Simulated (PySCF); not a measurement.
# 1,1,1,3,3-pentafluoropropane (C₃H₃F₅): core binding energies at several levels of theory

How much do the core binding energies of 1,1,1,3,3-pentafluoropropane (C₃H₃F₅) (`FC(F)CC(F)(F)F`) depend on the level of theory, and what does each level cost?

Computed with PySCF 2.14.0, with density-fitted response routines of our own, on a single molecule in the gas phase. Atoms are numbered from 0 throughout.

## Step 1: The molecule as given

11 atoms, charge 0, multiplicity 1; geometry from: GFN2-xTB. The atoms were then displaced at random by about 0.01 Å, so the start is not that level's minimum.

Bonds of the start (Å): F0–C1 1.37, C1–F2 1.35, C1–C3 1.51, C3–C4 1.56, C4–F5 1.35, C4–F6 1.34, C4–F7 1.33, C1–H8 1.10, C3–H9 1.07, C3–H10 1.11.

## Step 2: Geometry optimisation at PBE0-D3(BJ)/def2-SVP

The job: settings as JSON, then the geometry in Å.

```
{"job": {"xc": "PBE0", "basis": "def2-SVP", "d3": "d3bj", "grid": 1, "shake": 0.01, "kind": "geom"}, "charge": 0, "multiplicity": 1}
F      2.097500     0.049700     1.225460
C      1.148140    -0.424110     0.365580
F      1.775750    -0.658370    -0.802290
C      0.072130     0.609930     0.170180
C     -1.196850    -0.018210    -0.472930
F     -2.195270     0.880910    -0.551450
F     -1.647670    -1.046490     0.259250
F     -0.956910    -0.465950    -1.699590
H      0.798470    -1.376640     0.789040
H      0.395350     1.415170    -0.456000
H     -0.252510     1.008240     1.157080
```

On the command line:

```bash
$ OMP_NUM_THREADS=1 python probes_run.py task.json out
```

One launch serves the whole session: the jobs run in the order shown.

Log:

```text
step   0  E = -614.28822271  max force = 0.038118
step   1  E = -614.28851012  max force = 0.013593
step   2  E = -614.29054546  max force = 0.008779
step   3  E = -614.29118988  max force = 0.003115
step   4  E = -614.29127783  max force = 0.001054
step   5  E = -614.29129183  max force = 0.000465
step   6  E = -614.29129948  max force = 0.000267
optimisation converged
```

Run time: 56 s. Hardware: 1 thread of Intel Xeon Platinum 8259CL at 2.50GHz, shared host; peak memory 0.5 GiB.

Relaxation path:

```
step  energy from step 0 (eV)  largest force component (eV/Å)
   0                   0.0000                          1.9601
   1                  -0.0078                          0.6990
   2                  -0.0632                          0.4514
   3                  -0.0807                          0.1602
   4                  -0.0831                          0.0542
   5                  -0.0835                          0.0239
   6                  -0.0837                          0.0137
```

Distances of close pairs at the start and the end, largest changes first:

```
  bond  before (Å)  after (Å)  change (Å)
 C3–C4       1.555      1.508      -0.047
 C3–H9       1.070      1.099      +0.029
 F0–C1       1.366      1.350      -0.016
C3–H10       1.113      1.099      -0.014
 C4–F5       1.346      1.334      -0.012
 C1–C3       1.505      1.512      +0.007
 C1–H8       1.100      1.104      +0.004
 C4–F7       1.328      1.332      +0.004
```

The end geometry stands in the next job.

```
                         at the end point                value
  point group (found at 0.08 Å tolerance)                   C1
rotational constants (GHz, main isotopes)  3.722, 1.255, 1.149
                        dipole moment (D)                 1.41
```

## Step 3: X-ray photoelectron lines: SCAN, X2C

The job: settings as JSON, then the geometry in Å.

```
{"job": {"kind": "xps"}, "charge": 0, "multiplicity": 1}
F      1.349268     1.084747     1.671595
C      1.013196     0.123640     0.785312
F      2.030511    -0.012022    -0.088113
C     -0.247118     0.544180     0.064270
C     -0.844553    -0.536398    -0.800927
F     -1.974461    -0.113735    -1.370502
F     -1.138767    -1.622441    -0.073126
F     -0.016853    -0.919605    -1.770989
H      0.892806    -0.829279     1.329376
H     -0.024076     1.419919    -0.561944
H     -1.001201     0.833913     0.809141
```

With the program's defaults for keys left out, this is: delta-SCF UKS SCAN, pcX-2 on the ionised atom, pcseg-1 elsewhere, spin-free X2C.

Log:

```text
ground state, core basis on atom 0 (F), 158 functions
  cycle   1  E = -615.44173122  |g| = 1.02e+00
  cycle   2  E = -615.12574745  |g| = 1.77e+00
  cycle   3  E = -615.60567225  |g| = 1.19e-01
  cycle   4  E = -615.60818001  |g| = 5.38e-02
  cycle   5  E = -615.60875970  |g| = 1.32e-02
  cycle   6  E = -615.60877731  |g| = 6.52e-03
  cycle   7  E = -615.60878771  |g| = 1.14e-03
  cycle   8  E = -615.60878656  |g| = 4.74e-04
  E(ground) = -615.59890550 Eh
hole in F 1s of atom 0
  cycle   1  E = -589.22411648  |g| = 2.58e+00
  cycle   2  E = -588.98658172  |g| = 2.24e+00
  cycle   3  E = -589.99386802  |g| = 5.68e-01
  cycle   4  E = -590.03659078  |g| = 4.53e-01
  cycle   5  E = -590.10305720  |g| = 6.31e-02
  cycle   6  E = -590.10423872  |g| = 2.63e-02
  cycle   7  E = -590.10452807  |g| = 5.60e-03
  cycle   8  E = -590.10453825  |g| = 3.19e-03
  cycle   9  E = -590.10454189  |g| = 8.36e-04
  cycle  10  E = -590.10454132  |g| = 2.57e-04
  E(ion) = -590.10266305 Eh   <S^2> = 0.7570   hole on atom = 1.000   binding energy = 693.788 eV
ground state, core basis on atom 1 (C), 158 functions
  cycle   1  E = -615.57127497  |g| = 1.01e-01
  cycle   2  E = -615.56912882  |g| = 1.44e-01
  cycle   3  E = -615.57229022  |g| = 1.86e-02
  cycle   4  E = -615.57234036  |g| = 6.97e-03
  cycle   5  E = -615.57234812  |g| = 1.25e-03
  cycle   6  E = -615.57234863  |g| = 3.03e-04
  E(ground) = -615.56079113 Eh
hole in C 1s of atom 1
  cycle   1  E = -604.14143244  |g| = 1.50e+00
  cycle   2  E = -599.93470173  |g| = 3.13e+00
  cycle   3  E = -604.42644803  |g| = 8.27e-01
  cycle   4  E = -604.61330454  |g| = 4.38e-01
  cycle   5  E = -604.66844862  |g| = 1.50e-01
  cycle   6  E = -604.67501893  |g| = 4.63e-02
  cycle   7  E = -604.67560570  |g| = 1.96e-02
  cycle   8  E = -604.67573299  |g| = 6.20e-03
  cycle   9  E = -604.67574845  |g| = 3.18e-03
  cycle  10  E = -604.67575388  |g| = 1.54e-03
  cycle  11  E = -604.67575445  |g| = 5.24e-04
  cycle  12  E = -604.67575443  |g| = 2.78e-04
  E(ion) = -604.66713762 Eh   <S^2> = 0.7714   hole on atom = 1.000   binding energy = 296.431 eV
ground state, core basis on atom 3 (C), 158 functions
  cycle   1  E = -615.56567815  |g| = 5.92e-02
  cycle   2  E = -615.56567152  |g| = 2.18e-02
  cycle   3  E = -615.56569918  |g| = 1.86e-02
  cycle   4  E = -615.56577386  |g| = 2.27e-03
  cycle   5  E = -615.56577439  |g| = 9.27e-04
  cycle   6  E = -615.56577661  |g| = 3.26e-05
  E(ground) = -615.55494821 Eh
hole in C 1s of atom 3
  cycle   1  E = -604.26479756  |g| = 1.51e+00
  cycle   2  E = -603.51422921  |g| = 1.91e+00
  cycle   3  E = -604.74051760  |g| = 4.64e-01
  cycle   4  E = -604.78850762  |g| = 2.88e-01
  cycle   5  E = -604.81407024  |g| = 4.49e-02
  cycle   6  E = -604.81466122  |g| = 1.33e-02
  cycle   7  E = -604.81471852  |g| = 7.19e-03
  cycle   8  E = -604.81473607  |g| = 3.29e-03
  cycle   9  E = -604.81473966  |g| = 9.10e-04
  cycle  10  E = -604.81474103  |g| = 7.22e-04
  cycle  11  E = -604.81474132  |g| = 2.56e-04
  E(ion) = -604.80546938 Eh   <S^2> = 0.7674   hole on atom = 1.000   binding energy = 292.508 eV
ground state, core basis on atom 4 (C), 158 functions
  cycle   1  E = -615.57714674  |g| = 6.32e-02
  cycle   2  E = -615.57702534  |g| = 3.96e-02
  cycle   3  E = -615.57715339  |g| = 3.00e-02
  cycle   4  E = -615.57730367  |g| = 3.65e-03
  cycle   5  E = -615.57730378  |g| = 7.07e-04
  cycle   6  E = -615.57730456  |g| = 2.58e-04
  E(ground) = -615.56511698 Eh
hole in C 1s of atom 4
  cycle   1  E = -604.06469330  |g| = 1.50e+00
  cycle   2  E = -595.23940168  |g| = 4.08e+00
  cycle   3  E = -604.20945673  |g| = 1.03e+00
  cycle   4  E = -604.50867152  |g| = 5.03e-01
  cycle   5  E = -604.58234653  |g| = 1.62e-01
  cycle   6  E = -604.59003588  |g| = 5.04e-02
  cycle   7  E = -604.59078626  |g| = 2.08e-02
  cycle   8  E = -604.59092254  |g| = 7.14e-03
  cycle   9  E = -604.59094272  |g| = 2.84e-03
  cycle  10  E = -604.59094597  |g| = 1.80e-03
  cycle  11  E = -604.59094750  |g| = 6.45e-04
  cycle  12  E = -604.59094679  |g| = 3.46e-04
  E(ion) = -604.58248564 Eh   <S^2> = 0.7714   hole on atom = 1.000   binding energy = 298.853 eV
ground state, core basis on atom 5 (F), 158 functions
  cycle   1  E = -615.60804154  |g| = 1.18e-01
  cycle   2  E = -615.60767869  |g| = 6.43e-02
  cycle   3  E = -615.60767411  |g| = 6.51e-02
  cycle   4  E = -615.60824454  |g| = 3.40e-03
  cycle   5  E = -615.60824464  |g| = 8.64e-04
  cycle   6  E = -615.60824699  |g| = 2.09e-04
  E(ground) = -615.59867314 Eh
hole in F 1s of atom 5
  cycle   1  E = -589.20209794  |g| = 2.58e+00
  cycle   2  E = -588.51691944  |g| = 2.43e+00
  cycle   3  E = -589.84054071  |g| = 7.76e-01
  cycle   4  E = -590.02471987  |g| = 4.21e-01
  cycle   5  E = -590.07654395  |g| = 1.20e-01
  cycle   6  E = -590.08097961  |g| = 3.45e-02
  cycle   7  E = -590.08143579  |g| = 4.84e-03
  cycle   8  E = -590.08143922  |g| = 3.92e-03
  cycle   9  E = -590.08144473  |g| = 9.19e-04
  cycle  10  E = -590.08144494  |g| = 2.89e-04
  E(ion) = -590.07982489 Eh   <S^2> = 0.7572   hole on atom = 1.000   binding energy = 694.403 eV
```

Run time: 39 s. Hardware: 1 thread of Intel Xeon Platinum 8259CL at 2.50GHz, shared host; peak memory 0.57 GiB.

Binding energies by hole, beside the orbital energy of the ground state; the difference holds orbital relaxation and, for a density functional, its self-interaction error:

```
     hole  stands for              environment  ΔSCF (eV)  −ε (eV)   ⟨S²⟩
F1s on F0      F0, F2  fluorine of a CF2 group     693.79    667.6  0.757
C1s on C1          C1     sp3 CH bonded to 2 F     296.43    278.7  0.771
C1s on C3          C3                  sp3 CH2     292.51    275.2  0.767
C1s on C4          C4               CF3 carbon     298.85    280.9  0.771
F1s on F5  F5, F6, F7  fluorine of a CF3 group     694.40    668.2  0.757
```

Each hole run stands for the others of its class of like atoms.

## Step 4: X-ray photoelectron lines: B3LYP, X2C

The job, as its differences from that of step 3:

```diff
@@ -1,2 +1,2 @@
-{"job": {"kind": "xps"}, "charge": 0, "multiplicity": 1}
+{"job": {"kind": "xps", "xc": "B3LYP"}, "charge": 0, "multiplicity": 1}
 F      1.349268     1.084747     1.671595
```

Level: delta-SCF UKS B3LYP, pcX-2 on the ionised atom, pcseg-1 elsewhere, spin-free X2C.

Log:

```text
ground state, core basis on atom 0 (F), 158 functions
  cycle   1  E = -615.57528238  |g| = 1.06e+00
  cycle   2  E = -615.32086562  |g| = 1.69e+00
  cycle   3  E = -615.76363895  |g| = 8.74e-02
  cycle   4  E = -615.76479400  |g| = 4.44e-02
  cycle   5  E = -615.76517606  |g| = 8.63e-03
  cycle   6  E = -615.76518401  |g| = 3.51e-03
  cycle   7  E = -615.76518494  |g| = 2.70e-04
  E(ground) = -615.76484689 Eh
hole in F 1s of atom 0
  cycle   1  E = -589.39236449  |g| = 2.60e+00
  cycle   2  E = -589.34008271  |g| = 2.15e+00
  cycle   3  E = -590.22993310  |g| = 4.10e-01
  cycle   4  E = -590.24461340  |g| = 3.31e-01
  cycle   5  E = -590.27995677  |g| = 2.97e-02
  cycle   6  E = -590.28021265  |g| = 1.18e-02
  cycle   7  E = -590.28027345  |g| = 2.67e-03
  cycle   8  E = -590.28027620  |g| = 9.37e-04
  cycle   9  E = -590.28027593  |g| = 2.74e-04
  E(ion) = -590.28003412 Eh   <S^2> = 0.7548   hole on atom = 1.000   binding energy = 693.477 eV
ground state, core basis on atom 1 (C), 158 functions
  cycle   1  E = -615.72175196  |g| = 7.86e-02
  cycle   2  E = -615.72079129  |g| = 1.03e-01
  cycle   3  E = -615.72246588  |g| = 9.68e-03
  cycle   4  E = -615.72248078  |g| = 3.36e-03
  cycle   5  E = -615.72247895  |g| = 4.67e-04
  E(ground) = -615.72276107 Eh
hole in C 1s of atom 1
  cycle   1  E = -604.29652730  |g| = 1.51e+00
  cycle   2  E = -603.41361506  |g| = 2.09e+00
  cycle   3  E = -604.76629847  |g| = 4.25e-01
  cycle   4  E = -604.81266297  |g| = 2.07e-01
  cycle   5  E = -604.82545877  |g| = 3.32e-02
  cycle   6  E = -604.82584213  |g| = 1.31e-02
  cycle   7  E = -604.82590608  |g| = 3.87e-03
  cycle   8  E = -604.82591335  |g| = 1.63e-03
  cycle   9  E = -604.82591526  |g| = 7.78e-04
  cycle  10  E = -604.82591646  |g| = 4.14e-04
  E(ion) = -604.82614833 Eh   <S^2> = 0.7614   hole on atom = 1.000   binding energy = 296.512 eV
ground state, core basis on atom 3 (C), 158 functions
  cycle   1  E = -615.71641391  |g| = 4.36e-02
  cycle   2  E = -615.71641592  |g| = 1.71e-02
  cycle   3  E = -615.71643675  |g| = 1.35e-02
  cycle   4  E = -615.71647199  |g| = 1.94e-03
  cycle   5  E = -615.71647358  |g| = 3.20e-04
  E(ground) = -615.71651431 Eh
hole in C 1s of atom 3
  cycle   1  E = -604.42125535  |g| = 1.52e+00
  cycle   2  E = -603.88295923  |g| = 1.78e+00
  cycle   3  E = -604.91934205  |g| = 3.56e-01
  cycle   4  E = -604.94998010  |g| = 2.10e-01
  cycle   5  E = -604.96338742  |g| = 2.68e-02
  cycle   6  E = -604.96365055  |g| = 6.83e-03
  cycle   7  E = -604.96367076  |g| = 1.81e-03
  cycle   8  E = -604.96367356  |g| = 1.38e-03
  cycle   9  E = -604.96367430  |g| = 3.56e-04
  E(ion) = -604.96366371 Eh   <S^2> = 0.7593   hole on atom = 1.000   binding energy = 292.600 eV
ground state, core basis on atom 4 (C), 158 functions
  cycle   1  E = -615.72647469  |g| = 5.59e-02
  cycle   2  E = -615.72630765  |g| = 5.09e-02
  cycle   3  E = -615.72673039  |g| = 1.44e-02
  cycle   4  E = -615.72675980  |g| = 4.19e-03
  cycle   5  E = -615.72676338  |g| = 3.70e-04
  E(ground) = -615.72670013 Eh
hole in C 1s of atom 4
  cycle   1  E = -604.21778082  |g| = 1.51e+00
  cycle   2  E = -599.85806175  |g| = 3.36e+00
  cycle   3  E = -604.55789762  |g| = 7.00e-01
  cycle   4  E = -604.69086260  |g| = 3.99e-01
  cycle   5  E = -604.73649700  |g| = 1.03e-01
  cycle   6  E = -604.73989954  |g| = 3.06e-02
  cycle   7  E = -604.74021825  |g| = 1.02e-02
  cycle   8  E = -604.74025044  |g| = 4.14e-03
  cycle   9  E = -604.74025893  |g| = 1.42e-03
  cycle  10  E = -604.74025955  |g| = 9.42e-04
  cycle  11  E = -604.74026119  |g| = 2.62e-04
  E(ion) = -604.74020262 Eh   <S^2> = 0.7613   hole on atom = 1.000   binding energy = 298.958 eV
ground state, core basis on atom 5 (F), 158 functions
  cycle   1  E = -615.76440365  |g| = 8.52e-02
  cycle   2  E = -615.76415486  |g| = 5.71e-02
  cycle   3  E = -615.76441777  |g| = 3.72e-02
  cycle   4  E = -615.76460325  |g| = 1.90e-03
  cycle   5  E = -615.76460265  |g| = 7.67e-04
  cycle   6  E = -615.76460406  |g| = 7.72e-05
  E(ground) = -615.76452116 Eh
hole in F 1s of atom 5
  cycle   1  E = -589.37098480  |g| = 2.60e+00
  cycle   2  E = -589.23859714  |g| = 2.20e+00
  cycle   3  E = -590.18382142  |g| = 4.76e-01
  cycle   4  E = -590.21787184  |g| = 3.45e-01
  cycle   5  E = -590.25604636  |g| = 3.52e-02
  cycle   6  E = -590.25640570  |g| = 1.42e-02
  cycle   7  E = -590.25649375  |g| = 1.78e-03
  cycle   8  E = -590.25649459  |g| = 1.07e-03
  cycle   9  E = -590.25649426  |g| = 2.65e-04
  E(ion) = -590.25651791 Eh   <S^2> = 0.7548   hole on atom = 1.000   binding energy = 694.108 eV
```

Run time: 49 s. Hardware: 1 thread of Intel Xeon Platinum 8259CL at 2.50GHz, shared host; peak memory 0.62 GiB.

The holes in one table. −ε is the ground-state orbital energy:

```
     hole  stands for              environment  ΔSCF (eV)  −ε (eV)   ⟨S²⟩
F1s on F0      F0, F2  fluorine of a CF2 group     693.48    672.9  0.755
C1s on C1          C1     sp3 CH bonded to 2 F     296.51    282.0  0.761
C1s on C3          C3                  sp3 CH2     292.60    278.4  0.759
C1s on C4          C4               CF3 carbon     298.96    284.3  0.761
F1s on F5  F5, F6, F7  fluorine of a CF3 group     694.11    673.5  0.755
```

Each hole run stands for the others of its class of like atoms.

## Step 5: Core holes by ΔSCF: PBE0, X2C

The job, as its differences from that of step 4:

```diff
@@ -1,2 +1,2 @@
-{"job": {"kind": "xps", "xc": "B3LYP"}, "charge": 0, "multiplicity": 1}
+{"job": {"kind": "xps", "xc": "PBE0"}, "charge": 0, "multiplicity": 1}
 F      1.349268     1.084747     1.671595
```

Level: delta-SCF UKS PBE0, pcX-2 on the ionised atom, pcseg-1 elsewhere, spin-free X2C.

Log:

```text
ground state, core basis on atom 0 (F), 158 functions
  cycle   1  E = -614.97766778  |g| = 1.01e+00
  cycle   2  E = -614.79921594  |g| = 1.50e+00
  cycle   3  E = -615.15324478  |g| = 7.75e-02
  cycle   4  E = -615.15414011  |g| = 3.60e-02
  cycle   5  E = -615.15439185  |g| = 7.26e-03
  cycle   6  E = -615.15439774  |g| = 2.73e-03
  cycle   7  E = -615.15439770  |g| = 3.13e-04
  E(ground) = -615.15395097 Eh
hole in F 1s of atom 0
  cycle   1  E = -588.79969685  |g| = 2.59e+00
  cycle   2  E = -588.85724993  |g| = 2.04e+00
  cycle   3  E = -589.65188072  |g| = 3.63e-01
  cycle   4  E = -589.66559011  |g| = 2.77e-01
  cycle   5  E = -589.69046185  |g| = 2.40e-02
  cycle   6  E = -589.69063487  |g| = 8.92e-03
  cycle   7  E = -589.69066878  |g| = 2.22e-03
  cycle   8  E = -589.69067056  |g| = 8.33e-04
  cycle   9  E = -589.69067044  |g| = 2.44e-04
  E(ion) = -589.69032319 Eh   <S^2> = 0.7554   hole on atom = 1.000   binding energy = 692.901 eV
ground state, core basis on atom 1 (C), 158 functions
  cycle   1  E = -615.11145863  |g| = 9.68e-02
  cycle   2  E = -615.11044696  |g| = 1.12e-01
  cycle   3  E = -615.11239280  |g| = 1.45e-02
  cycle   4  E = -615.11242498  |g| = 3.08e-03
  cycle   5  E = -615.11242662  |g| = 3.61e-04
  E(ground) = -615.11250557 Eh
hole in C 1s of atom 1
  cycle   1  E = -603.70873223  |g| = 1.51e+00
  cycle   2  E = -603.04296803  |g| = 1.92e+00
  cycle   3  E = -604.17930886  |g| = 4.16e-01
  cycle   4  E = -604.22639321  |g| = 1.78e-01
  cycle   5  E = -604.23606082  |g| = 2.60e-02
  cycle   6  E = -604.23631818  |g| = 9.81e-03
  cycle   7  E = -604.23635908  |g| = 3.45e-03
  cycle   8  E = -604.23636661  |g| = 1.69e-03
  cycle   9  E = -604.23637040  |g| = 6.72e-04
  cycle  10  E = -604.23637003  |g| = 3.45e-04
  E(ion) = -604.23639681 Eh   <S^2> = 0.7655   hole on atom = 1.000   binding energy = 295.954 eV
ground state, core basis on atom 3 (C), 158 functions
  cycle   1  E = -615.10613223  |g| = 5.99e-02
  cycle   2  E = -615.10614651  |g| = 1.68e-02
  cycle   3  E = -615.10616293  |g| = 1.46e-02
  cycle   4  E = -615.10620357  |g| = 1.95e-03
  cycle   5  E = -615.10620428  |g| = 2.67e-04
  E(ground) = -615.10606199 Eh
hole in C 1s of atom 3
  cycle   1  E = -603.83229090  |g| = 1.52e+00
  cycle   2  E = -603.44125663  |g| = 1.65e+00
  cycle   3  E = -604.33382596  |g| = 3.34e-01
  cycle   4  E = -604.36319529  |g| = 1.80e-01
  cycle   5  E = -604.37307969  |g| = 2.31e-02
  cycle   6  E = -604.37328374  |g| = 5.77e-03
  cycle   7  E = -604.37330018  |g| = 1.75e-03
  cycle   8  E = -604.37330293  |g| = 1.30e-03
  cycle   9  E = -604.37330320  |g| = 3.83e-04
  E(ion) = -604.37310757 Eh   <S^2> = 0.7621   hole on atom = 1.000   binding energy = 292.059 eV
ground state, core basis on atom 4 (C), 158 functions
  cycle   1  E = -615.11691570  |g| = 6.91e-02
  cycle   2  E = -615.11682577  |g| = 4.60e-02
  cycle   3  E = -615.11713434  |g| = 2.08e-02
  cycle   4  E = -615.11720399  |g| = 3.97e-03
  cycle   5  E = -615.11720706  |g| = 3.02e-04
  E(ground) = -615.11696345 Eh
hole in C 1s of atom 4
  cycle   1  E = -603.63104633  |g| = 1.51e+00
  cycle   2  E = -602.01180384  |g| = 2.45e+00
  cycle   3  E = -604.07495165  |g| = 4.47e-01
  cycle   4  E = -604.13353041  |g| = 2.35e-01
  cycle   5  E = -604.14918240  |g| = 7.52e-02
  cycle   6  E = -604.15101688  |g| = 1.89e-02
  cycle   7  E = -604.15114824  |g| = 5.83e-03
  cycle   8  E = -604.15116215  |g| = 3.26e-03
  cycle   9  E = -604.15116885  |g| = 9.81e-04
  cycle  10  E = -604.15117060  |g| = 4.17e-04
  E(ion) = -604.15093756 Eh   <S^2> = 0.7654   hole on atom = 1.000   binding energy = 298.401 eV
ground state, core basis on atom 5 (F), 158 functions
  cycle   1  E = -615.15375932  |g| = 1.12e-01
  cycle   2  E = -615.15358318  |g| = 5.24e-02
  cycle   3  E = -615.15367525  |g| = 4.64e-02
  cycle   4  E = -615.15397293  |g| = 1.86e-03
  cycle   5  E = -615.15397270  |g| = 6.46e-04
  cycle   6  E = -615.15397283  |g| = 1.06e-04
  E(ground) = -615.15377016 Eh
hole in F 1s of atom 5
  cycle   1  E = -588.77834668  |g| = 2.59e+00
  cycle   2  E = -588.78600125  |g| = 2.07e+00
  cycle   3  E = -589.61387690  |g| = 4.14e-01
  cycle   4  E = -589.63919923  |g| = 2.92e-01
  cycle   5  E = -589.66666896  |g| = 2.58e-02
  cycle   6  E = -589.66686750  |g| = 1.01e-02
  cycle   7  E = -589.66691435  |g| = 1.66e-03
  cycle   8  E = -589.66691407  |g| = 9.15e-04
  cycle   9  E = -589.66691523  |g| = 2.57e-04
  E(ion) = -589.66679354 Eh   <S^2> = 0.7555   hole on atom = 1.000   binding energy = 693.536 eV
```

Wall time 48 s (1 thread of Intel Xeon Platinum 8259CL at 2.50GHz, shared host); peak memory 0.63 GiB.

The holes in one table. −ε is the ground-state orbital energy:

```
     hole  stands for              environment  ΔSCF (eV)  −ε (eV)   ⟨S²⟩
F1s on F0      F0, F2  fluorine of a CF2 group     692.90    675.4  0.755
C1s on C1          C1     sp3 CH bonded to 2 F     295.95    283.3  0.766
C1s on C3          C3                  sp3 CH2     292.06    279.8  0.762
C1s on C4          C4               CF3 carbon     298.40    285.6  0.765
F1s on F5  F5, F6, F7  fluorine of a CF3 group     693.54    675.9  0.755
```

Each hole run stands for the others of its class of like atoms.

(Part 1 of 3 ends here.)
